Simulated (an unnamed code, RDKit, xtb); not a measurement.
**C5H7FO: which of the isomers drawn lies lowest?**

Which of a sample of isomers of C5H7FO is the most stable in the gas at 298.15 K, and what are its properties? The sample is small against all isomers, and the most stable one of this formula need not be in it.

Plan: many cheap relaxations first (GFN2-xTB), then density-functional screening, relaxation at B3LYP-D3(BJ)/def2-SVP, vibrations (at GFN2-xTB) and a final energy. The numbers are computed, not measured.

1 further run of the same task is left out (set aside as unsound or not needed).

### 1 Possible bonding patterns

Isomers were taken from a list of plausible structures; this is a sample, not all of them. That gives 14 candidates.

```tsv
label	SMILES	spin
c221	CC(=O)/C=C(\C)F	singlet
c261	O[C@@H]1[C@H]2CC[C@]12F	singlet
c266	O[C@H]1[C@H]2C[C@@H]1[C@@H]2F	singlet
c272	CC(F)=C1COC1	singlet
c273	C=C=C[C@H](F)OC	singlet
c333	C[C@@H]1C=CO[C@H]1F	singlet
c542	CC1=C(F)[C@H](O)C1	singlet
c564	C=C(F)/C=C/OC	singlet
c581	COC[C@@H]1C=C1F	singlet
c591	F[C@H]1[C@H]2COC[C@@H]12	singlet
c756	C=CC(=C)OCF	singlet
c821	FC1=CCCCO1	singlet
c929	COC1=C[C@@H]1CF	singlet
c940	C=CC[C@]1(F)CO1	singlet
```

Candidates are built by distance geometry, with a force field where one applies, in up to four conformers (letters a to d).

### 2 Cheap relaxation of all starts

All 27 starts are relaxed the same way. One of them, c940d (taken from a list of plausible isomers, embedded by distance geometry and MMFF94), in full:

start.xyz reads:

```xyz
14
c940d
C      0.409646     2.345035     0.622405
C      0.650446     1.237389    -0.095803
C     -0.258841     0.644609    -1.222110
C     -0.841390    -0.708611    -0.975755
C     -1.118334    -1.281215     0.368801
F     -1.606401    -1.227726    -2.023946
O      0.033622    -1.736295    -0.324705
H      1.017296     2.669475     1.335233
H     -0.523044     2.920011     0.384253
H      1.538757     0.673948     0.106783
H      0.357182     0.632898    -2.108985
H     -1.058024     1.334093    -1.400774
H     -1.898045    -1.989376     0.437539
H     -0.980585    -0.680925     1.288877
```

The run is started by

```bash
$ xtb start.xyz --gfn 2 --opt
```

The program printed, cut to the lines that bear on the results:

```text
* xtb version 6.7.1
[...]
          :  # basis functions                  35          :
[...]
          :  # electrons                        40          :
[...]
          :  Hamiltonian                  GFN2-xTB          :
[...]
          :  net charge                          0          :
          :  unpaired electrons                  0          :
[...]
   *** convergence criteria satisfied after 11 iterations ***
[...]
   *** GEOMETRY OPTIMIZATION CONVERGED AFTER 7 ITERATIONS ***
[...]
   *** convergence criteria satisfied after 3 iterations ***
[...]
         ::                     SUMMARY                     ::
         :::::::::::::::::::::::::::::::::::::::::::::::::::::
         :: total energy             -23.016811051685 Eh    ::
         :: gradient norm              0.000927860024 Eh/a0 ::
         :: HOMO-LUMO gap              5.399877615480 eV    ::
         ::.................................................::
         :: SCC energy               -23.271615171306 Eh    ::
         :: -> isotropic ES            0.035161688807 Eh    ::
         :: -> anisotropic ES         -0.000003337856 Eh    ::
         :: -> anisotropic XC          0.001154378088 Eh    ::
         :: -> dispersion             -0.008030124099 Eh    ::
         :: repulsion energy           0.254804119620 Eh    ::
         :: add. restraining           0.000000000000 Eh    ::
         :: total charge               0.000000000000 e     ::
         :::::::::::::::::::::::::::::::::::::::::::::::::::::
[...]
        20        2.0000           -0.4218936             -11.4803 (HOMO)
        21                         -0.2234517              -6.0804 (LUMO)
[...]
     #   Z          covCN         q      C6AA      α(0)
     1   6 C        2.837    -0.092    30.309     9.022
     2   6 C        2.888    -0.029    28.731     8.788
     3   6 C        3.808    -0.079    21.996     6.676
     4   6 C        3.595     0.303    16.542     5.888
     5   6 C        3.680     0.045    20.031     6.410
     6   9 F        0.785    -0.248    11.740     4.047
     7   8 O        1.703    -0.308    19.139     5.907
     8   1 H        0.926     0.049     2.337     2.391
     9   1 H        0.926     0.046     2.375     2.410
    10   1 H        0.925     0.053     2.283     2.363
    11   1 H        0.924     0.076     2.020     2.223
    12   1 H        0.924     0.064     2.155     2.296
    13   1 H        0.925     0.067     2.119     2.276
    14   1 H        0.925     0.054     2.266     2.354
[...]
     #   Z sym  total        # sym  WBO       # sym  WBO       # sym  WBO
 ---------------------------------------------------------------------------
     1   6 C    3.991 --     2 C    1.984     8 H    0.976     9 H    0.974
     2   6 C    3.989 --     1 C    1.984     3 C    1.020    10 H    0.965
     3   6 C    3.990 --     2 C    1.020     4 C    0.971    12 H    0.967
                            11 H    0.951
     4   6 C    3.851 --     7 O    0.971     3 C    0.971     5 C    0.964
                             6 F    0.915
     5   6 C    3.887 --    14 H    0.972    13 H    0.972     4 C    0.964
                             7 O    0.925
     6   9 F    1.030 --     4 C    0.915
     7   8 O    2.017 --     4 C    0.971     5 C    0.925
     8   1 H    0.997 --     1 C    0.976
     9   1 H    0.998 --     1 C    0.974
    10   1 H    0.997 --     2 C    0.965
[...]
molecular dipole:
                 x           y           z       tot (Debye)
 q only:       -0.112       0.930       0.594
   full:       -0.112       0.912       0.631       2.833
molecular quadrupole (traceless):
[...]
          | TOTAL ENERGY              -23.016811051685 Eh   |
          | GRADIENT NORM               0.000927860024 Eh/α |
          | HOMO-LUMO GAP               5.399877615480 eV   |
           -------------------------------------------------
[...]
```

### 3 Distinct minima at GFN2-xTB

27 of the 27 relaxations converged; 1 ended on a minimum already found. 26 distinct structures remain, the lowest 22 here:

```tsv
label	start	SMILES after	spin	energy (kcal/mol)
c821a	drawn	FC1=CCCCO1	singlet	0.0
c333a	drawn	C[C@@H]1C=CO[C@H]1F	singlet	1.4
c221a	drawn	CC(=O)/C=C(\C)F	singlet	12.7
c591a	drawn	F[C@H]1[C@H]2COC[C@@H]12	singlet	13.7
c221b	drawn	CC(=O)/C=C(\C)F	singlet	17.4
c272a	drawn	CC(F)=C1COC1	singlet	27.6
c564a	drawn	C=C(F)/C=C/OC	singlet	28.0
c542a	drawn	CC1=C(F)[C@H](O)C1	singlet	28.8
c564b	drawn	C=C(F)/C=C/OC	singlet	29.6
c940d	drawn	C=CC[C@]1(F)CO1	singlet	30.3
c940a	drawn	C=CC[C@]1(F)CO1	singlet	30.4
c940b	drawn	C=CC[C@]1(F)CO1	singlet	30.8
c940c	drawn	C=CC[C@]1(F)CO1	singlet	31.0
c756a	drawn	C=CC(=C)OCF	singlet	34.6
c756b	drawn	C=CC(=C)OCF	singlet	39.3
c266a	drawn	O[C@H]1[C@H]2C[C@@H]1[C@@H]2F	singlet	39.4
c273a	drawn	C=C=C[C@H](F)OC	singlet	43.7
c273b	drawn	C=C=C[C@H](F)OC	singlet	47.3
c929d	drawn	COC1=C[C@@H]1CF	singlet	54.8
c929c	drawn	COC1=C[C@@H]1CF	singlet	55.3
c929a	drawn	COC1=C[C@@H]1CF	singlet	56.0
c581c	drawn	COC[C@@H]1C=C1F	singlet	67.4
```

### 4 Single points on the low minima

A choice of the minima (the low ones first, few conformers of a pattern, up to a cap) and the lowest that fell apart get a single point at r2SCAN-D4/def2-SVP on the tight-binding geometry, and one at HF/STO-3G for comparison. The lowest singlets are also tried as triplets at the same geometry (label ending in t). The first, c821a:

input.yaml reads:

```yaml
crystal:
  periodic: [false, false, false]
  atoms:
    - {symbol: C, position_ang: [-0.910095, 1.266304, 1.018071]}
    - {symbol: C, position_ang: [-1.034910, 0.051377, 0.507531]}
    - {symbol: C, position_ang: [-0.818866, -0.183390, -0.959104]}
    - {symbol: C, position_ang: [-0.843034, 1.156326, -1.693762]}
    - {symbol: C, position_ang: [-0.011315, 2.169271, -0.911857]}
    - {symbol: F, position_ang: [-1.146673, 1.520047, 2.315449]}
    - {symbol: O, position_ang: [-0.546025, 2.396085, 0.381625]}
    - {symbol: H, position_ang: [-1.312176, -0.771869, 1.141640]}
    - {symbol: H, position_ang: [0.139078, -0.688345, -1.118989]}
    - {symbol: H, position_ang: [-1.600386, -0.840993, -1.344871]}
    - {symbol: H, position_ang: [-1.869307, 1.522487, -1.756225]}
    - {symbol: H, position_ang: [-0.446177, 1.059031, -2.703650]}
    - {symbol: H, position_ang: [-0.004666, 3.147522, -1.396212]}
    - {symbol: H, position_ang: [1.021318, 1.809182, -0.814662]}
basis:
  gaussian:
    orbitals: def2-SVP
hamiltonian:
  xc: {name: r2SCAN}
  dispersion: d4
scf:
  lower_state_search: off
```

The run is started by

```bash
$ dft run input.yaml --threads 4 --pin off --max-ram 7830MiB --events-out events.jsonl --progress --plain --runs-dir runs
```

The program printed, cut to the lines that bear on the results:

```text
Warning: RAYON_NUM_THREADS=4 ignored (pool sized by the plan → 4); use --threads N
Functional definition: r2SCAN
  name "r2SCAN"
[...]
1487 factors; their error is unknown
[...]
mean field -10049.51772035 eV, -369.3129644152 hartree, gradient 8.6e-6 eV, S^2 0.000000; 0 other end points of the search recorded, 0 dependent functions left out
reference -10049.51772970 eV, -369.3129647587 hartree; 27, 27 occupied and 106, 106 virtual orbitals, 1487 factors
Total energy: -10049.59775369 eV, -369.3159055859 hartree
Checks for a lower state left out: stability, starts, cluster_reference, orbital_swaps, neighbouring_geometries, increment
```

It took 0.56 s on 4 threads of AMD EPYC 9R45 (Zen 5), shared host; peak memory 0.19 GiB.

Relative energies in kcal/mol, each column from its lowest structure that stays in one piece:

```tsv
label	SMILES	spin	GFN2-xTB	HF/STO-3G	r2SCAN-D4/def2-SVP
c221a	CC(=O)/C=C(\C)F	singlet	12.7	29.3	0.0
c821a	FC1=CCCCO1	singlet	0.0	0.0	4.7
c221b	CC(=O)/C=C(\C)F	singlet	17.4	34.4	5.8
c333a	C[C@@H]1C=CO[C@H]1F	singlet	1.4	5.8	7.1
c564a	C=C(F)/C=C/OC	singlet	28.0	52.9	26.5
c591a	F[C@H]1[C@H]2COC[C@@H]12	singlet	13.7	13.8	26.7
c564b	C=C(F)/C=C/OC	singlet	29.6	53.6	28.3
c542a	CC1=C(F)[C@H](O)C1	singlet	28.8	38.7	30.9
c272a	CC(F)=C1COC1	singlet	27.6	32.3	37.1
c221at	CC(=O)/C=C(\C)F	triplet	–	–	76.3
c821at	FC1=CCCCO1	triplet	–	–	107.7
```

### 5 Refinement at B3LYP-D3(BJ)/def2-SVP

3 candidates are relaxed at B3LYP-D3(BJ)/def2-SVP (chosen among the lowest in one piece, one conformer a pattern). The first, c221a:

input.yaml reads:

```yaml
crystal:
  periodic: [false, false, false]
  atoms:
    - symbol: C
      position_ang: [-2.413427, -0.291015, 0.554143]
    - symbol: C
      position_ang: [-1.092774, 0.158584, -0.020356]
    - symbol: C
      position_ang: [-1.151177, 1.486713, -0.644245]
    - symbol: C
      position_ang: [-0.123116, 2.106240, -1.231008]
    - symbol: C
      position_ang: [1.275166, 1.658559, -1.405857]
    - symbol: F
      position_ang: [-0.352792, 3.330096, -1.757220]
    - symbol: O
      position_ang: [-0.095553, -0.527786, 0.037678]
    - symbol: H
      position_ang: [-2.759191, 0.429618, 1.292422]
    - symbol: H
      position_ang: [-3.156028, -0.346285, -0.239527]
    - symbol: H
      position_ang: [-2.305062, -1.267158, 1.018810]
    - symbol: H
      position_ang: [-2.106062, 1.991460, -0.621180]
    - symbol: H
      position_ang: [1.401762, 0.665694, -0.989138]
    - symbol: H
      position_ang: [1.946276, 2.360059, -0.909663]
    - symbol: H
      position_ang: [1.526634, 1.657686, -2.466026]
basis:
  gaussian:
    orbitals: def2-SVP
hamiltonian:
  xc: {name: B3LYP}
  dispersion: d3bj
scf:
  lower_state_search: off
relax:
  f_tol: 0.006
```

The run is started by

```bash
$ dft run input.yaml --threads 4 --pin off --max-ram 7830MiB --events-out events.jsonl --progress --plain --runs-dir runs
```

The program printed, cut to the lines that bear on the results:

```text
Warning: RAYON_NUM_THREADS=4 ignored (pool sized by the plan → 4); use --threads N
[...]
Functional definition: B3LYP
  name "B3LYP"
[...]
1499 factors; integrals over basis functions are off by at most 3.0e-4 eV
[...]
mean field -10055.22210720 eV, -369.5225967652 hartree, gradient 3.6e-6 eV, S^2 0.000000; 0 other end points of the search recorded, 0 dependent functions left out
[...]
reference -10055.22235244 eV, -369.5226057775 hartree; 27, 27 occupied and 106, 106 virtual orbitals, 1499 factors
relax step   1: F+E_penalty+E_count = -10055.71875921 eV  Δ(F+E_penalty+E_count) = +0.000e0 eV  max|allowed force component| = 6.310e-1 eV/Å  Δτ_max = 0.0000 Å  (17 SCF iters, accepted)
[...]
relax step   5: F+E_penalty+E_count = -10055.75878914 eV  Δ(F+E_penalty+E_count) = -6.874e-5 eV  max|allowed force component| = 1.468e-2 eV/Å  Δτ_max = 0.0033 Å  (15 SCF iters, accepted)
[...]
Atom 5 at    -0.331130     3.333609    -1.764559 Å, force    -0.000927     0.004615    -0.000150 eV/Å
Atom 6 at    -0.111033    -0.541055     0.042597 Å, force     0.002993    -0.001546     0.000004 eV/Å
Atom 7 at    -2.787689     0.405176     1.323873 Å, force     0.000986     0.000022     0.001045 eV/Å
Atom 8 at    -3.197798    -0.361781    -0.219903 Å, force    -0.000467     0.000658     0.000169 eV/Å
Atom 9 at    -2.297246    -1.301289     1.023363 Å, force    -0.000405    -0.000511    -0.000107 eV/Å
Atom 10 at    -2.104560     2.032724    -0.644798 Å, force    -0.001088    -0.000309     0.000041 eV/Å
Atom 11 at     1.420836     0.670193    -0.979397 Å, force    -0.000098    -0.001117     0.001016 eV/Å
Atom 12 at     1.969504     2.387484    -0.924266 Å, force    -0.000149     0.000478    -0.001137 eV/Å
Atom 13 at     1.544383     1.659089    -2.484763 Å, force    -0.000478    -0.001680    -0.000206 eV/Å
Dipole moment:    -0.198562     0.185010    -0.035482 e Å
Checks for a lower state left out: stability, starts, cluster_reference, orbital_swaps, neighbouring_geometries, increment
```

Wall time 4.5 s (4 threads of AMD EPYC 9R45 (Zen 5), shared host); peak memory 0.34 GiB.

Energy change by step (eV): 0.0000, -0.0364, -0.0399, -0.0400, -0.0400, -0.0400.

After the run. Bond lengths: C1–C2 1.517 Å, C2–C3 1.482 Å, C3–C4 1.347 Å, C4–C5 1.484 Å, C4–F6 1.342 Å, C2–O7 1.220 Å, C1–H8 1.103 Å, C1–H9 1.103 Å, C1–H10 1.097 Å, C3–H11 1.093 Å, C5–H12 1.095 Å, C5–H13 1.103 Å, C5–H14 1.103 Å. Some angles: C1–C2–C3 114.8°, C1–C2–O7 120.9°, C3–C2–O7 124.3°, C2–C3–C4 125.5°, C3–C4–C5 129.9°, C3–C4–F6 117.6°, C5–C4–F6 112.6°, C2–C1–H8 110.4°, C2–C1–H9 110.2°, C2–C1–H10 109.7°.

### 6 After refinement

```tsv
label	spin	r2SCAN-D4/def2-SVP (kcal/mol)	B3LYP-D3(BJ)/def2-SVP, relaxed (kcal/mol)	time
c221a	singlet	0.0	0.0	4.5 s
c821a	singlet	4.7	5.7	4.8 s
c333a	singlet	7.1	8.0	7.8 s
```

c221a: Bond lengths: C1–C2 1.517 Å, C2–C3 1.482 Å, C3–C4 1.347 Å, C4–C5 1.484 Å, C4–F6 1.342 Å, C2–O7 1.220 Å, C1–H8 1.103 Å, C1–H9 1.103 Å, C1–H10 1.097 Å, C3–H11 1.093 Å, C5–H12 1.095 Å, C5–H13 1.103 Å, C5–H14 1.103 Å. Some angles: C1–C2–C3 114.8°, C1–C2–O7 120.9°, C3–C2–O7 124.3°, C2–C3–C4 125.5°, C3–C4–C5 129.9°, C3–C4–F6 117.6°, C5–C4–F6 112.6°, C2–C1–H8 110.4°, C2–C1–H9 110.2°, C2–C1–H10 109.7°.

c821a: Bond lengths: C1–C2 1.339 Å, C2–C3 1.508 Å, C3–C4 1.534 Å, C4–C5 1.524 Å, C1–F6 1.328 Å, C1–O7 1.339 Å, C5–O7 1.432 Å, C2–H8 1.090 Å, C3–H9 1.106 Å, C3–H10 1.103 Å, C4–H11 1.103 Å, C4–H12 1.101 Å, C5–H13 1.098 Å, C5–H14 1.106 Å. Some angles: C1–C2–C3 120.5°, C2–C1–F6 123.1°, C2–C1–O7 127.1°, F6–C1–O7 109.8°, C2–C3–C4 109.9°, C3–C4–C5 110.1°, C4–C5–O7 111.4°, C1–O7–C5 114.5°, C1–C2–H8 118.2°, C3–C2–H8 121.2°.

c333a: Bond lengths: C1–C2 1.532 Å, C2–C3 1.513 Å, C3–C4 1.335 Å, C2–C5 1.543 Å, C5–F6 1.375 Å, C4–O7 1.375 Å, C5–O7 1.407 Å, C1–H8 1.102 Å, C1–H9 1.101 Å, C1–H10 1.102 Å, C2–H11 1.103 Å, C3–H12 1.088 Å, C4–H13 1.090 Å, C5–H14 1.101 Å. Some angles: C1–C2–C3 113.4°, C1–C2–C5 113.1°, C3–C2–C5 100.7°, C2–C3–C4 108.0°, C3–C4–O7 114.1°, C2–C5–F6 110.3°, C2–C5–O7 106.9°, F6–C5–O7 108.4°, C4–O7–C5 107.4°, C1–C2–H11 109.8°.

### 7 Vibrations and thermal terms

The lowest few in one piece go on as finalists. In this search the thermal terms come from GFN2-xTB at its own nearest minimum. The first, c221a:

start.xyz reads:

```xyz
14
c221a
C     -2.427356    -0.311788     0.567602
C     -1.108804     0.157506    -0.018885
C     -1.152442     1.496717    -0.650927
C     -0.112507     2.118145    -1.239506
C      1.290498     1.667735    -1.411598
F     -0.331130     3.333609    -1.764559
O     -0.111033    -0.541055     0.042597
H     -2.787689     0.405176     1.323873
H     -3.197798    -0.361781    -0.219903
H     -2.297246    -1.301289     1.023363
H     -2.104560     2.032724    -0.644798
H      1.420836     0.670193    -0.979397
H      1.969504     2.387484    -0.924266
H      1.544383     1.659089    -2.484763
```

The run is started by

```bash
$ xtb start.xyz --gfn 2 --ohess tight
```

The program printed, cut to the lines that bear on the results:

```text
* xtb version 6.7.1
[...]
          :  # basis functions                  35          :
[...]
          :  # electrons                        40          :
[...]
          :  Hamiltonian                  GFN2-xTB          :
[...]
          :  net charge                          0          :
          :  unpaired electrons                  0          :
[...]
   *** convergence criteria satisfied after 11 iterations ***
[...]
   *** GEOMETRY OPTIMIZATION CONVERGED AFTER 6 ITERATIONS ***
[...]
   *** convergence criteria satisfied after 3 iterations ***
[...]
         ::                     SUMMARY                     ::
         :::::::::::::::::::::::::::::::::::::::::::::::::::::
         :: total energy             -23.044742414378 Eh    ::
         :: gradient norm              0.000065391767 Eh/a0 ::
         :: HOMO-LUMO gap              3.123881297934 eV    ::
         ::.................................................::
         :: SCC energy               -23.313302340197 Eh    ::
         :: -> isotropic ES            0.039543148078 Eh    ::
         :: -> anisotropic ES         -0.000148625013 Eh    ::
         :: -> anisotropic XC          0.003758518362 Eh    ::
         :: -> dispersion             -0.007782702020 Eh    ::
         :: repulsion energy           0.268559925820 Eh    ::
         :: add. restraining           0.000000000000 Eh    ::
         :: total charge               0.000000000000 e     ::
         :::::::::::::::::::::::::::::::::::::::::::::::::::::
[...]
        20        2.0000           -0.4015434             -10.9266 (HOMO)
        21                         -0.2867428              -7.8027 (LUMO)
[...]
molecular dipole:
                 x           y           z       tot (Debye)
 q only:       -0.315       0.084       0.044
   full:       -0.491       0.205       0.034       1.356
molecular quadrupole (traceless):
[...]
          | TOTAL ENERGY              -23.044742414378 Eh   |
          | TOTAL ENTHALPY            -22.928396756079 Eh   |
          | TOTAL FREE ENERGY         -22.970478270559 Eh   |
          | GRADIENT NORM               0.000065334659 Eh/α |
[...]
```

### 8 Zero-point energy and free-energy terms

As xtb prints them, at 298.15 K, with its own treatment of low modes:

```tsv
label	SMILES	spin	lowest mode (cm⁻¹)	zero-point (kcal/mol)	G − E (kcal/mol)
c221a	CC(=O)/C=C(\C)F	singlet	52	67.2	46.6
c821a	FC1=CCCCO1	singlet	137	70.0	51.3
c333a	C[C@@H]1C=CO[C@H]1F	singlet	95	69.2	50.1
```

### 9 The final energy

Single points at CCSD(T)/def2-SVP + MP2/def2-TZVPP - MP2/def2-SVP on the refined geometries decide the order.

c221a, CCSD(T)/def2-SVP:

input.yaml reads:

```yaml
crystal:
  periodic: [false, false, false]
  atoms:
    - {symbol: C, position_ang: [-2.427356, -0.311788, 0.567602]}
    - {symbol: C, position_ang: [-1.108804, 0.157506, -0.018885]}
    - {symbol: C, position_ang: [-1.152442, 1.496717, -0.650927]}
    - {symbol: C, position_ang: [-0.112507, 2.118145, -1.239506]}
    - {symbol: C, position_ang: [1.290498, 1.667735, -1.411598]}
    - {symbol: F, position_ang: [-0.331130, 3.333609, -1.764559]}
    - {symbol: O, position_ang: [-0.111033, -0.541055, 0.042597]}
    - {symbol: H, position_ang: [-2.787689, 0.405176, 1.323873]}
    - {symbol: H, position_ang: [-3.197798, -0.361781, -0.219903]}
    - {symbol: H, position_ang: [-2.297246, -1.301289, 1.023363]}
    - {symbol: H, position_ang: [-2.104560, 2.032724, -0.644798]}
    - {symbol: H, position_ang: [1.420836, 0.670193, -0.979397]}
    - {symbol: H, position_ang: [1.969504, 2.387484, -0.924266]}
    - {symbol: H, position_ang: [1.544383, 1.659089, -2.484763]}
basis:
  gaussian: {orbitals: def2-SVP}
total_charge: 0
correlation: {method: ccsd_t, frozen_orbitals: {O: 1, H: 0, C: 1, F: 1}}
```

The run is started by

```bash
$ dft run input.yaml --threads 4 --pin off --max-ram 7830MiB --events-out events.jsonl --progress --plain --runs-dir runs
```

The program printed, cut to the lines that bear on the results:

```text
Warning: RAYON_NUM_THREADS=4 ignored (pool sized by the plan → 4); use --threads N
Functional definition: HF
  name "HF"
[...]
1353 factors; integrals over basis functions are off by at most 1.1e-3 eV
[...]
mean field -9998.00322483 eV, -367.4198416227 hartree, gradient 1.5e-6 eV, S^2 0.000000; 0 other end points of the search recorded, 0 dependent functions left out; unrestricted orbitals would lower it
7 core orbitals not correlated: weight in the atoms' cores, before any rotation towards them, 1.000 or more for the frozen orbitals, at most 0.000 for the correlated occupied ones
reference -9998.00322483 eV, -367.4198416227 hartree; 20, 20 occupied and 106, 106 virtual orbitals, 1353 factors
second order -28.18837975 eV of doubles, -0.00000000 eV of singles
cycle   1  -28.66193258 eV  change   -4.7e-1 eV  update   1.3e-1
[...]
cycle  11  -29.61614361 eV  change    2.3e-5 eV  update   1.1e-5
perturbative correction -0.96729288 eV, -0.0355473578 hartree
Total energy: -10028.58666132 eV, -368.5437621834 hartree
```

It took 7.2 s on 4 threads of AMD EPYC 9R45 (Zen 5), shared host; peak memory 1.1 GiB.

(Part 1 of 2 ends here.)
